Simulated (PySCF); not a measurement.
# LiBr with other numerical set-ups

The method stays; parts of the set-up, such as the basis or the Hamiltonian, are changed.

Program: PySCF 2.14.0. Level of theory: each script names its method and basis. These are calculated values, not measurements.

3 further runs of the same task are left out: 3 that didn't finish.

## 1. Starting geometry

LiBr: 2 atoms, charge 0, spin multiplicity 1.

Bond lengths: Li1–Br2 2.344 Å.

## 2. Base script

The input, input.py:

```python
from pyscf import gto, scf, mcscf

mol = gto.M(
    atom='Li 0 0 0; Br 0 0 2.344',
    basis='jorge-dzp',
    charge=0,
    spin=0,
    verbose=4,
)
mf = scf.ROHF(mol)
mf.kernel()
mc = mcscf.CASSCF(mf, 8, 6)
mc.kernel()
mc.analyze()
mf.dip_moment()
print('orbital energies (hartree):', mf.mo_energy[..., max(0, mol.nelec[1]-3):mol.nelec[0]+3].round(4))
```

Launch:

```
$ OMP_NUM_THREADS=1 python input.py
```

Its log is not repeated here.

Base result: E(SCF) = -2579.865185 Eh, 9 cycles, E(CAS) − E(SCF) = -0.03006 Eh, μ = 8.27 D (of the SCF density).

The bond length is a typed value, not an optimised one.

## 3. 3-21g

Edit 1 changes basis set: jorge-dzp → 3-21g.

input.py, as its differences from that of step 2:

```diff
@@ -4,3 +4,3 @@
     atom='Li 0 0 0; Br 0 0 2.344',
-    basis='jorge-dzp',
+    basis='3-21g',
     charge=0,
```

Launch:

```
$ OMP_NUM_THREADS=1 python input.py
```

Output:

```text
PySCF version 2.14.0

[INPUT] verbose = 4
[INPUT] num. atoms = 2
[INPUT] num. electrons = 38
[INPUT] charge = 0
[INPUT] spin (= nelec alpha-beta = 2S) = 0
[INPUT] symmetry False subgroup None
[INPUT] Mole.unit = angstrom
[INPUT] Symbol           X                Y                Z      unit          X                Y                Z       unit  Magmom
[INPUT]  1 Li     0.000000000000   0.000000000000   0.000000000000 AA    0.000000000000   0.000000000000   0.000000000000 Bohr   0.0
[INPUT]  2 Br     0.000000000000   0.000000000000   2.344000000000 AA    0.000000000000   0.000000000000   4.429518035981 Bohr   0.0

nuclear repulsion = 23.7046105574232
number of shells = 15
number of NR pGTOs = 69
number of NR cGTOs = 31
basis = 3-21g
ecp = {}

******** <class 'pyscf.scf.rohf.ROHF'> ********
method = ROHF
initial guess = minao
damping factor = 0
level_shift factor = 0
DIIS = <class 'pyscf.scf.diis.CDIIS'>
diis_start_cycle = 1
diis_space = 8
diis_damp = 0
SCF conv_tol = 1e-09
SCF conv_tol_grad = None
SCF max_cycles = 50
direct_scf = True
direct_scf_tol = 1e-13
num. doubly occ = 19  num. singly occ = 0
Set gradient conv threshold to 3.16228e-05
init E= -2564.56428722656
  HOMO = -0.436720883757765  LUMO = -0.0622392410935596  gap/eV = 10.19016
cycle= 1 E= -2567.4968453686  delta_E= -2.93  |g|= 0.297  |ddm|= 0.598
  HOMO = -0.268024689392895  LUMO = -0.0244962681735665  gap/eV = 6.62675
cycle= 2 E= -2567.52980434889  delta_E= -0.033  |g|= 0.0872  |ddm|= 0.438
  HOMO = -0.327561725038427  LUMO = -0.0161625922981767  gap/eV = 8.47360
cycle= 3 E= -2567.5320363298  delta_E= -0.00223  |g|= 0.00691  |ddm|= 0.0906
  HOMO = -0.329646128041942  LUMO = -0.0142935335596044  gap/eV = 8.58118
cycle= 4 E= -2567.53208991722  delta_E= -5.36e-05  |g|= 0.00121  |ddm|= 0.015
  HOMO = -0.329502123771832  LUMO = -0.0142174032585636  gap/eV = 8.57933
cycle= 5 E= -2567.53209254939  delta_E= -2.63e-06  |g|= 0.000393  |ddm|= 0.00278
  HOMO = -0.329416496824521  LUMO = -0.0142668914284678  gap/eV = 8.57566
cycle= 6 E= -2567.53209284572  delta_E= -2.96e-07  |g|= 7.77e-05  |ddm|= 0.00108
  HOMO = -0.329412284552684  LUMO = -0.0142695233256473  gap/eV = 8.57547
cycle= 7 E= -2567.53209285366  delta_E= -7.94e-09  |g|= 1.34e-05  |ddm|= 0.000197
  HOMO = -0.329412062867128  LUMO = -0.0142701102181504  gap/eV = 8.57545
cycle= 8 E= -2567.53209285393  delta_E= -2.66e-10  |g|= 2.34e-06  |ddm|= 3.84e-05
  HOMO = -0.329412714753768  LUMO = -0.0142700956331858  gap/eV = 8.57547
Extra cycle  E= -2567.53209285394  delta_E= -9.09e-12  |g|= 8.89e-07  |ddm|= 4.81e-06
converged SCF energy = -2567.53209285394

******** <class 'pyscf.mcscf.mc1step.CASSCF'> ********
CAS (3e+3e, 8o), ncore = 16, nvir = 7
max_cycle_macro = 50
max_cycle_micro = 4
conv_tol = 1e-07
conv_tol_grad = None
orbital rotation max_stepsize = 0.02
orbital rotation threshold for CI restart = 0.01
augmented hessian ah_max_cycle = 30
augmented hessian ah_conv_tol = 1e-12
augmented hessian ah_linear dependence = 1e-14
augmented hessian ah_level shift = 1e-08
augmented hessian ah_start_tol = 2.5
augmented hessian ah_start_cycle = 3
augmented hessian ah_grad_trust_region = 3
kf_trust_region = 3
kf_interval = 4
ci_response_space = 4
ci_grad_trust_region = 3
with_dep4 0
natorb = False
canonicalization = True
sorting_mo_energy = False
ao2mo_level = 2
internal_rotation = False
******** <class 'pyscf.fci.direct_spin1.FCISolver'> ********
max. cycles = 50
conv_tol = 1e-08
davidson only = False
linear dependence = 1e-12
level shift = 0.001
max iter space = 12
nroots = 1
pspace_size = 400
spin = None
CASCI E = -2567.53335088049  S^2 = 0.0000000
Set conv_tol_grad to 0.000316228
macro iter   1 ( 21 JK    4 micro), CASSCF E = -2567.54178537418  dE = -8.43449368e-03  S^2 = 0.0000000
               |grad[o]|=0.00596  |grad[c]|=0.0145  |ddm|=0.0274  |maxRot[o]|=0.313
macro iter   2 ( 21 JK    4 micro), CASSCF E = -2567.55407193916  dE = -1.22865650e-02  S^2 = 0.0000000
               |grad[o]|=0.0264  |grad[c]|=0.0166  |ddm|=0.0159  |maxRot[o]|=0.307
macro iter   3 ( 21 JK    4 micro), CASSCF E = -2567.55768278904  dE = -3.61084988e-03  S^2 = 0.0000000
               |grad[o]|=0.0145  |grad[c]|=0.00748  |ddm|=0.00643  |maxRot[o]|=0.259
macro iter   4 ( 21 JK    4 micro), CASSCF E = -2567.55842425915  dE = -7.41470117e-04  S^2 = 0.0000000
               |grad[o]|=0.00339  |grad[c]|=0.0023  |ddm|=0.00301  |maxRot[o]|=0.306
macro iter   5 ( 21 JK    4 micro), CASSCF E = -2567.55871288221  dE = -2.88623056e-04  S^2 = 0.0000000
               |grad[o]|=0.00173  |grad[c]|=0.00365  |ddm|=0.00336  |maxRot[o]|=0.267
macro iter   6 ( 21 JK    4 micro), CASSCF E = -2567.55898343720  dE = -2.70554987e-04  S^2 = 0.0000000
               |grad[o]|=0.00128  |grad[c]|=0.00166  |ddm|=0.000992  |maxRot[o]|=0.304
macro iter   7 ( 16 JK    4 micro), CASSCF E = -2567.55902684788  dE = -4.34106823e-05  S^2 = 0.0000000
               |grad[o]|=0.00097  |grad[c]|=0.000892  |ddm|=0.00193  |maxRot[o]|= 0.15
macro iter   8 (  9 JK    2 micro), CASSCF E = -2567.55902770373  dE = -8.55853159e-07  S^2 = 0.0000000
               |grad[o]|=0.000167  |grad[c]|=0.000393  |ddm|=0.000239  |maxRot[o]|=0.0066
macro iter   9 (  4 JK    1 micro), CASSCF E = -2567.55902781882  dE = -1.15084731e-07  S^2 = 0.0000000
               |grad[o]|=5.21e-05  |grad[c]|=0.00028  |ddm|=5.08e-05  |maxRot[o]|=0.0018
macro iter  10 (  3 JK    1 micro), CASSCF E = -2567.55902786862  dE = -4.98062036e-08  S^2 = 0.0000000
               |grad[o]|=3.34e-05  |grad[c]|=0.000184  |ddm|=3.72e-05  |maxRot[o]|=0.00118
1-step CASSCF converged in  10 macro (158 JK  32 micro) steps
CASSCF canonicalization
Density matrix diagonal elements [1.98500262e+00 1.98916612e+00 1.98916612e+00 7.98416742e-03
 1.03564304e-02 1.03564304e-02 7.31643286e-03 6.51683842e-04]
CASSCF energy = -2567.55902786862
CASCI E = -2567.55902786862  E(CI) = -8.06319393263993  S^2 = 0.0000000
Natural occ [1.98962544e+00 1.98962544e+00 1.98548750e+00 1.43060874e-02
 9.89711199e-03 9.89711199e-03 7.59879674e-04 4.01434577e-04]
Natural orbital (expansion on meta-Lowdin AOs) in CAS space
               #1        #2        #3        #4        #5
0 Li 1s         -0.00000   0.00000   0.00720  -0.00935   0.00000
0 Li 2s          0.00000  -0.00001  -0.27834   0.56429  -0.00001
0 Li 3s         -0.00000   0.00000   0.05638  -0.23491  -0.00000
0 Li 2px        -0.08200   0.12087  -0.00000   0.00001   0.44715
0 Li 2py         0.12087   0.08200  -0.00000   0.00001   0.32607
0 Li 2pz         0.00000  -0.00000  -0.07500   0.36821  -0.00001
0 Li 3px         0.00747  -0.01101   0.00000  -0.00000  -0.05925
0 Li 3py        -0.01101  -0.00747   0.00000  -0.00000  -0.04321
0 Li 3pz        -0.00000   0.00000   0.07967  -0.29257   0.00000
1 Br 1s         -0.00000   0.00000   0.00126   0.00037  -0.00000
1 Br 2s          0.00000  -0.00000  -0.00149  -0.00256   0.00000
1 Br 3s          0.00000  -0.00001  -0.12246  -0.01192   0.00000
1 Br 4s          0.00000  -0.00002  -0.27992  -0.11717   0.00000
1 Br 5s          0.00000  -0.00000  -0.02727   0.25437  -0.00001
1 Br 2px        -0.00147   0.00217  -0.00000  -0.00000  -0.00177
1 Br 2py         0.00217   0.00147  -0.00000  -0.00000  -0.00129
1 Br 2pz        -0.00000   0.00000   0.00231   0.00145  -0.00000
1 Br 3px         0.02158  -0.03181   0.00000   0.00000   0.00731
1 Br 3py        -0.03181  -0.02158   0.00000   0.00000   0.00533
1 Br 3pz         0.00000  -0.00000  -0.03167  -0.00883   0.00000
1 Br 4px        -0.55435   0.81718  -0.00002  -0.00000  -0.09585
1 Br 4py         0.81718   0.55435  -0.00001  -0.00000  -0.06990
1 Br 4pz        -0.00000   0.00002   0.90058   0.23456  -0.00000
1 Br 5px        -0.02440   0.03597  -0.00000   0.00001   0.66343
1 Br 5py         0.03597   0.02440  -0.00000   0.00000   0.48379
1 Br 5pz        -0.00000   0.00000   0.03374  -0.52098   0.00001
1 Br 3dxy       -0.00000  -0.00000   0.00000   0.00000   0.00000
1 Br 3dyz       -0.00353  -0.00239   0.00000   0.00000   0.00085
1 Br 3dz^2      -0.00000  -0.00000  -0.00565  -0.00444  -0.00000
1 Br 3dxz        0.00239  -0.00353   0.00000   0.00000   0.00117
1 Br 3dx2-y2     0.00000  -0.00000   0.00000   0.00000   0.00000
               #6        #7        #8
0 Li 1s         -0.00000  -0.00057  -0.00543
0 Li 2s          0.00000   0.09277   0.19751
0 Li 3s          0.00000   0.29573  -0.37366
0 Li 2px        -0.32607  -0.00001   0.00006
0 Li 2py         0.44715  -0.00001   0.00004
0 Li 2pz         0.00000   0.13626   0.31778
0 Li 3px         0.04321   0.00001  -0.00004
0 Li 3py        -0.05925   0.00000  -0.00003
0 Li 3pz         0.00000   0.31815  -0.30586
1 Br 1s          0.00000   0.00089  -0.00019
1 Br 2s         -0.00000  -0.00549   0.00040
1 Br 3s         -0.00000  -0.00938  -0.00318
1 Br 4s         -0.00000  -0.05982  -0.03548
1 Br 5s          0.00000   0.83129  -0.10491
1 Br 2px         0.00129  -0.00000   0.00000
1 Br 2py        -0.00177  -0.00000   0.00000
1 Br 2pz         0.00000  -0.00035  -0.00328
1 Br 3px        -0.00533   0.00000  -0.00000
1 Br 3py         0.00731   0.00000  -0.00000
1 Br 3pz         0.00000   0.00316   0.00386
1 Br 4px         0.06990   0.00000  -0.00001
1 Br 4py        -0.09585   0.00000  -0.00001
1 Br 4pz         0.00000  -0.01240   0.09430
1 Br 5px        -0.48379   0.00002  -0.00005
1 Br 5py         0.66343   0.00001  -0.00003
1 Br 5pz         0.00000   0.29870   0.77815
1 Br 3dxy        0.00000   0.00000   0.00000
1 Br 3dyz        0.00117  -0.00000   0.00000
1 Br 3dz^2       0.00000   0.00424  -0.00939
1 Br 3dxz       -0.00085  -0.00000   0.00000
1 Br 3dx2-y2    -0.00000   0.00000   0.00000
<mo_coeff-mcscf|mo_coeff-hf>  1      1        1.00000000
<mo_coeff-mcscf|mo_coeff-hf>  2      2        1.00000000
<mo_coeff-mcscf|mo_coeff-hf>  3      3        0.99999978
<mo_coeff-mcscf|mo_coeff-hf>  4      5        0.99207898
<mo_coeff-mcscf|mo_coeff-hf>  5      4        0.99207898
<mo_coeff-mcscf|mo_coeff-hf>  6      6        0.99998415
<mo_coeff-mcscf|mo_coeff-hf>  7      7        0.99981873
<mo_coeff-mcscf|mo_coeff-hf>  8      8        0.98952147
<mo_coeff-mcscf|mo_coeff-hf>  9      9        0.98952147
<mo_coeff-mcscf|mo_coeff-hf>  10     10       0.99996741
<mo_coeff-mcscf|mo_coeff-hf>  11     11       0.42085283
<mo_coeff-mcscf|mo_coeff-hf>  11     12       0.90711362
<mo_coeff-mcscf|mo_coeff-hf>  12     11       0.90711362
<mo_coeff-mcscf|mo_coeff-hf>  12     12      -0.42085283
<mo_coeff-mcscf|mo_coeff-hf>  13     13       0.99933486
<mo_coeff-mcscf|mo_coeff-hf>  14     14       0.99933486
<mo_coeff-mcscf|mo_coeff-hf>  15     15       0.99999864
<mo_coeff-mcscf|mo_coeff-hf>  16     16       0.91802980
<mo_coeff-mcscf|mo_coeff-hf>  17     17       0.91771462
<mo_coeff-mcscf|mo_coeff-hf>  18     18       0.99954897
<mo_coeff-mcscf|mo_coeff-hf>  19     19       0.99954897
<mo_coeff-mcscf|mo_coeff-hf>  20     27       0.43897015
<mo_coeff-mcscf|mo_coeff-hf>  20     30      -0.79089793
<mo_coeff-mcscf|mo_coeff-hf>  21     21       0.54695778
<mo_coeff-mcscf|mo_coeff-hf>  21     28      -0.72921858
<mo_coeff-mcscf|mo_coeff-hf>  22     22       0.54695778
<mo_coeff-mcscf|mo_coeff-hf>  22     29      -0.72921858
<mo_coeff-mcscf|mo_coeff-hf>  23     23       0.52471992
<mo_coeff-mcscf|mo_coeff-hf>  23     27       0.50906137
<mo_coeff-mcscf|mo_coeff-hf>  23     30       0.50134290
<mo_coeff-mcscf|mo_coeff-hf>  23     31       0.41331378
<mo_coeff-mcscf|mo_coeff-hf>  24     27       0.62720267
<mo_coeff-mcscf|mo_coeff-hf>  24     31      -0.74070318
<mo_coeff-mcscf|mo_coeff-hf>  25     20       0.95106336
<mo_coeff-mcscf|mo_coeff-hf>  26     21      -0.58318527
<mo_coeff-mcscf|mo_coeff-hf>  26     26       0.73299542
<mo_coeff-mcscf|mo_coeff-hf>  27     22      -0.58318527
<mo_coeff-mcscf|mo_coeff-hf>  27     25       0.73299541
<mo_coeff-mcscf|mo_coeff-hf>  28     24      -0.89847028
<mo_coeff-mcscf|mo_coeff-hf>  29     23      -0.74474185
<mo_coeff-mcscf|mo_coeff-hf>  30     21       0.59946986
<mo_coeff-mcscf|mo_coeff-hf>  30     26       0.46848378
<mo_coeff-mcscf|mo_coeff-hf>  30     28       0.55348180
<mo_coeff-mcscf|mo_coeff-hf>  31     22       0.59946984
<mo_coeff-mcscf|mo_coeff-hf>  31     25       0.46848377
<mo_coeff-mcscf|mo_coeff-hf>  31     29       0.55348179
** Largest CI components **
  [alpha occ-orbitals] [beta occ-orbitals]            CI coefficient
  [0 1 2]              [0 1 2]                        -0.990381554826
 ** Mulliken pop on meta-lowdin orthogonal AOs  **
 ** Mulliken pop  **
pop of  0 Li 1s           1.99953
pop of  0 Li 2s           0.17017
pop of  0 Li 3s           0.00783
pop of  0 Li 2px          0.04551
pop of  0 Li 2py          0.04551
pop of  0 Li 2pz          0.01322
pop of  0 Li 3px          0.00043
pop of  0 Li 3py          0.00043
pop of  0 Li 3pz          0.01491
pop of  1 Br 1s           2.00000
pop of  1 Br 2s           1.99991
pop of  1 Br 3s           1.99930
pop of  1 Br 4s           1.94585
pop of  1 Br 5s           0.00797
pop of  1 Br 2px          1.99998
pop of  1 Br 2py          1.99998
pop of  1 Br 2pz          1.99997
pop of  1 Br 3px          1.99981
pop of  1 Br 3py          1.99981
pop of  1 Br 3pz          1.99978
pop of  1 Br 4px          1.94329
pop of  1 Br 4py          1.94329
pop of  1 Br 4pz          1.83599
pop of  1 Br 5px          0.01056
pop of  1 Br 5py          0.01056
pop of  1 Br 5pz          0.00681
pop of  1 Br 3dxy         2.00000
pop of  1 Br 3dyz         1.99996
pop of  1 Br 3dz^2        1.99972
pop of  1 Br 3dxz         1.99996
pop of  1 Br 3dx2-y2      2.00000
 ** Mulliken atomic charges  **
charge of    0Li =      0.70248
charge of    1Br =     -0.70248
Mulliken spin population analysis on meta-Lowdin AOs:
 ** Mulliken pop on meta-lowdin orthogonal AOs  **
 ** Mulliken pop  **
pop of  0 Li 1s           0.00000
pop of  0 Li 2s           0.00000
pop of  0 Li 3s           0.00000
pop of  0 Li 2px         -0.00000
pop of  0 Li 2py         -0.00000
pop of  0 Li 2pz         -0.00000
pop of  0 Li 3px         -0.00000
pop of  0 Li 3py          0.00000
pop of  0 Li 3pz         -0.00000
pop of  1 Br 1s           0.00000
pop of  1 Br 2s          -0.00000
pop of  1 Br 3s           0.00000
pop of  1 Br 4s          -0.00000
pop of  1 Br 5s           0.00000
pop of  1 Br 2px         -0.00000
pop of  1 Br 2py          0.00000
pop of  1 Br 2pz          0.00000
pop of  1 Br 3px         -0.00000
pop of  1 Br 3py         -0.00000
pop of  1 Br 3pz          0.00000
pop of  1 Br 4px          0.00000
pop of  1 Br 4py          0.00000
pop of  1 Br 4pz          0.00000
pop of  1 Br 5px          0.00000
pop of  1 Br 5py          0.00000
pop of  1 Br 5pz          0.00000
pop of  1 Br 3dxy        -0.00000
pop of  1 Br 3dyz        -0.00000
pop of  1 Br 3dz^2        0.00000
pop of  1 Br 3dxz        -0.00000
pop of  1 Br 3dx2-y2     -0.00000
 ** Mulliken atomic charges  **
charge of    0Li =      3.00000
charge of    1Br =     35.00000
spop of 0 Li 1s         0.00000
spop of 0 Li 2s         0.00000
spop of 0 Li 3s         0.00000
spop of 0 Li 2px       -0.00000
spop of 0 Li 2py       -0.00000
spop of 0 Li 2pz       -0.00000
spop of 0 Li 3px       -0.00000
spop of 0 Li 3py        0.00000
spop of 0 Li 3pz       -0.00000
spop of 1 Br 1s         0.00000
spop of 1 Br 2s        -0.00000
spop of 1 Br 3s         0.00000
spop of 1 Br 4s        -0.00000
spop of 1 Br 5s         0.00000
spop of 1 Br 2px       -0.00000
spop of 1 Br 2py        0.00000
spop of 1 Br 2pz        0.00000
spop of 1 Br 3px       -0.00000
spop of 1 Br 3py       -0.00000
spop of 1 Br 3pz        0.00000
spop of 1 Br 4px        0.00000
spop of 1 Br 4py        0.00000
spop of 1 Br 4pz        0.00000
spop of 1 Br 5px        0.00000
spop of 1 Br 5py        0.00000
spop of 1 Br 5pz        0.00000
spop of 1 Br 3dxy      -0.00000
spop of 1 Br 3dyz      -0.00000
spop of 1 Br 3dz^2      0.00000
spop of 1 Br 3dxz      -0.00000
spop of 1 Br 3dx2-y2   -0.00000
Mulliken atomic spins:
spin of  0Li =      0.00000
spin of  1Br =      0.00000
Dipole moment(X, Y, Z, Debye):  0.00000,  0.00000, -8.01387
orbital energies (hartree): [-0.3555 -0.3294 -0.3294 -0.0143  0.051   0.051 ]
```

Run time: 3.8 s. Hardware: 1 thread of Arm Neoverse N1, shared host.

Outcome: E(SCF) = -2567.532093 Eh, 8 cycles, E(CAS) − E(SCF) = -0.02694 Eh, μ = 8.01 D (of the SCF density).

Natural occupations of the active orbitals: 1.99, 1.99, 1.99, 0.01, 0.01, 0.01, 0.00, 0.00. All lie within 0.1 of a whole number.

(Part 1 of 4 ends here.)
